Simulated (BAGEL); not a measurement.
# CH6BFSi (SMILES CB(F)[SiH3]): HF/STO-3G (density fitting with qzvpp-jkfit)

What is the vertical ionisation energy of CH6BFSi at HF/STO-3G (density fitting with qzvpp-jkfit)? 

Program for the calculation: BAGEL 1.2.2.

1 further run of the same task is left out (set aside as unsound or not needed).

## Step 1: Starting point

CH6BFSi has 10 atoms, charge 0, and is taken as a singlet. As SMILES, `CB(F)[SiH3]`. The shape is that of a PBE0-D4/def2-TZVP optimisation.

Bond lengths: C1–B2 1.557 Å, B2–F3 1.332 Å, B2–Si4 2.045 Å, C1–H5 1.096 Å, C1–H6 1.092 Å, C1–H7 1.096 Å, Si4–H8 1.490 Å, Si4–H9 1.489 Å, Si4–H10 1.490 Å. Some angles: C1–B2–F3 118.9°, C1–B2–Si4 124.9°, F3–B2–Si4 116.2°, B2–C1–H5 109.9°, B2–C1–H6 113.7°, B2–C1–H7 109.8°, B2–Si4–H8 110.2°, B2–Si4–H9 111.8°, B2–Si4–H10 110.4°, H5–C1–H6 109.1°.

## Step 2: The energy at HF/STO-3G (density fitting with qzvpp-jkfit)

File job.json:

```json
{ "bagel" : [

{
  "title" : "molecule",
  "basis" : "sto-3g",
  "df_basis" : "qzvpp-jkfit",
  "angstrom" : "true",
  "geometry" : [
    { "atom" : "C", "xyz" : [   -0.194700,    1.062600,   -1.173800 ] },
    { "atom" : "B", "xyz" : [    0.436400,   -0.202200,   -0.521600 ] },
    { "atom" : "F", "xyz" : [    1.334700,   -0.902100,   -1.212300 ] },
    { "atom" : "Si", "xyz" : [   -0.009900,   -0.900200,    1.348500 ] },
    { "atom" : "H", "xyz" : [   -0.019200,    1.937900,   -0.537600 ] },
    { "atom" : "H", "xyz" : [    0.178600,    1.270800,   -2.178600 ] },
    { "atom" : "H", "xyz" : [   -1.285200,    0.955600,   -1.212600 ] },
    { "atom" : "H", "xyz" : [   -0.585400,   -2.272200,    1.261900 ] },
    { "atom" : "H", "xyz" : [   -0.994000,   -0.026800,    2.045400 ] },
    { "atom" : "H", "xyz" : [    1.222000,   -0.974700,    2.183600 ] }
  ]
},
{ "title" : "hf" },
{ "title" : "print", "file" : "orbitals.molden", "orbitals" : "true" }

]}
```

Launch:

```
$ BAGEL_NUM_THREADS=1 BAGEL job.json > job.out
```

The program printed:

```text
* using 1 threads per process

  ===============================================================
  ===============================================================

  *** Geometry ***

  { "atom" : "C", "xyz" : [     -0.367930,      2.008023,     -2.218161 ] },
  { "atom" : "B", "xyz" : [      0.824676,     -0.382103,     -0.985681 ] },
  { "atom" : "F", "xyz" : [      2.522217,     -1.704722,     -2.290915 ] },
  { "atom" : "Si", "xyz" : [     -0.018708,     -1.701131,      2.548296 ] },
  { "atom" : "H", "xyz" : [     -0.036283,      3.662100,     -1.015917 ] },
  { "atom" : "H", "xyz" : [      0.337505,      2.401464,     -4.116957 ] },
  { "atom" : "H", "xyz" : [     -2.428676,      1.805822,     -2.291482 ] },
  { "atom" : "H", "xyz" : [     -1.106246,     -4.293836,      2.384645 ] },
  { "atom" : "H", "xyz" : [     -1.878388,     -0.050645,      3.865246 ] },
  { "atom" : "H", "xyz" : [      2.309245,     -1.841916,      4.126406 ] },

  Number of auxiliary basis functions:      463

  Since a DF basis is specified, we compute 2- and 3-index integrals:
    o Being stored without compression. Storage requirement is 0.003 GB

  Number of basis functions:       30
  Number of electrons      :       40

    * METHOD: MOLECULE                             0.25

  *** RHF ***

  === Nuclear Repulsion ===
   144.5030856416

      * DIIS with orbital gradients will be used.

  === RHF iteration (sto-3g) ===
      0       -448.90078007          0.01418717           0.02
      1       -448.96372554          0.00433609           0.02
      2       -448.96895384          0.00093140           0.02
      3       -448.96937128          0.00007565           0.02
      4       -448.96937401          0.00002672           0.02
      5       -448.96937437          0.00000729           0.02
      6       -448.96937440          0.00000227           0.02
      7       -448.96937440          0.00000042           0.02
      8       -448.96937440          0.00000008           0.02
      9       -448.96937440          0.00000002           0.02
     10       -448.96937440          0.00000000           0.02
    * SCF iteration converged.

    * Permanent dipole moment:
           (    0.107204,    -0.204705,     0.091167) a.u.

    * METHOD: HF                                   0.39

    * METHOD: PRINT                                0.01

  ===============================================================
```

Wall time 0.8 s (1 thread of Arm Neoverse N1, shared host); peak memory 0.081 GiB.

## Step 3: The doublet cation at the same level

File job.json:

```json
{ "bagel": [

{
  "title": "molecule",
  "basis": "sto-3g",
  "df_basis": "qzvpp-jkfit",
  "angstrom": true,
  "geometry": [
    { "atom": "C", "xyz": [      -0.194700,       1.062600,      -1.173800 ] },
    { "atom": "B", "xyz": [       0.436400,      -0.202200,      -0.521600 ] },
    { "atom": "F", "xyz": [       1.334700,      -0.902100,      -1.212300 ] },
    { "atom": "Si", "xyz": [      -0.009900,      -0.900200,       1.348500 ] },
    { "atom": "H", "xyz": [      -0.019200,       1.937900,      -0.537600 ] },
    { "atom": "H", "xyz": [       0.178600,       1.270800,      -2.178600 ] },
    { "atom": "H", "xyz": [      -1.285200,       0.955600,      -1.212600 ] },
    { "atom": "H", "xyz": [      -0.585400,      -2.272200,       1.261900 ] },
    { "atom": "H", "xyz": [      -0.994000,      -0.026800,       2.045400 ] },
    { "atom": "H", "xyz": [       1.222000,      -0.974700,       2.183600 ] }
  ]
},

{ "title": "uhf", "charge": 1, "nopen": 1 },

{ "title": "print", "file": "orbitals.molden", "orbitals": true }

]}
```

Launch:

```
$ BAGEL_NUM_THREADS=1 BAGEL job.json > job.out
```

The program printed:

```text
* using 1 threads per process

  ===============================================================
  ===============================================================

  *** Geometry ***

  { "atom" : "C", "xyz" : [     -0.367930,      2.008023,     -2.218161 ] },
  { "atom" : "B", "xyz" : [      0.824676,     -0.382103,     -0.985681 ] },
  { "atom" : "F", "xyz" : [      2.522217,     -1.704722,     -2.290915 ] },
  { "atom" : "Si", "xyz" : [     -0.018708,     -1.701131,      2.548296 ] },
  { "atom" : "H", "xyz" : [     -0.036283,      3.662100,     -1.015917 ] },
  { "atom" : "H", "xyz" : [      0.337505,      2.401464,     -4.116957 ] },
  { "atom" : "H", "xyz" : [     -2.428676,      1.805822,     -2.291482 ] },
  { "atom" : "H", "xyz" : [     -1.106246,     -4.293836,      2.384645 ] },
  { "atom" : "H", "xyz" : [     -1.878388,     -0.050645,      3.865246 ] },
  { "atom" : "H", "xyz" : [      2.309245,     -1.841916,      4.126406 ] },

  Number of auxiliary basis functions:      463

  Since a DF basis is specified, we compute 2- and 3-index integrals:
    o Being stored without compression. Storage requirement is 0.003 GB

  Number of basis functions:       30
  Number of electrons      :       40

    * METHOD: MOLECULE                             0.25

  *** Open-shell HF ***

  === Nuclear Repulsion ===
   144.5030856416

      * DIIS with orbital gradients will be used.

  === UHF iteration (sto-3g) ===
      0       -448.56032024          0.03817755           0.05
      1       -448.65633708          0.02141247           0.05
      2       -448.67629319          0.00925683           0.05
      3       -448.68156281          0.00117281           0.05
      4       -448.68192354          0.00056529           0.05
      5       -448.68206089          0.00032558           0.05
      6       -448.68213118          0.00015268           0.05
      7       -448.68214705          0.00006675           0.05
      8       -448.68214964          0.00004771           0.05
      9       -448.68215145          0.00001616           0.05
     10       -448.68215162          0.00000791           0.05
     11       -448.68215167          0.00000272           0.05
     12       -448.68215168          0.00000168           0.05
     13       -448.68215169          0.00000094           0.05
     14       -448.68215169          0.00000044           0.05
     15       -448.68215169          0.00000021           0.05
     16       -448.68215169          0.00000009           0.05
     17       -448.68215169          0.00000006           0.05
     18       -448.68215169          0.00000002           0.05
     19       -448.68215169          0.00000001           0.05
    * SCF iteration converged.

    * S^2 (UHF) is 0.7570

    * Permanent dipole moment:
           (    0.239232,    -0.171912,    -0.205650) a.u.

    * METHOD: UHF                                  1.10

    * METHOD: PRINT                                0.01

  ===============================================================
```

Wall time 1.5 s (1 thread of Arm Neoverse N1, shared host); peak memory 0.081 GiB.

## Step 4: Summary of results

Level: HF/STO-3G (density fitting with qzvpp-jkfit).

| quantity | value |
| --- | --- |
| singlet CH6BFSi: total energy | -448.96937 Eh |
| singlet CH6BFSi: dipole moment | 0.63 D |
| singlet CH6BFSi: HOMO energy | -8.54 eV |
| singlet CH6BFSi: LUMO energy | 7.44 eV |
| singlet CH6BFSi: HOMO–LUMO gap | 15.98 eV |
| doublet cation: total energy | -448.68215 Eh |
| doublet cation: ⟨S²⟩ | 0.757 |
| vertical ionisation energy (to the doublet cation) | 7.816 eV |

**Reading.** The vertical ionisation energy comes to 7.82 eV (754 kJ/mol). The negative HOMO energy of the first species, 8.54 eV, lies 0.73 eV above that difference. In a minimal basis such a difference can be off by several eV, whatever the method.
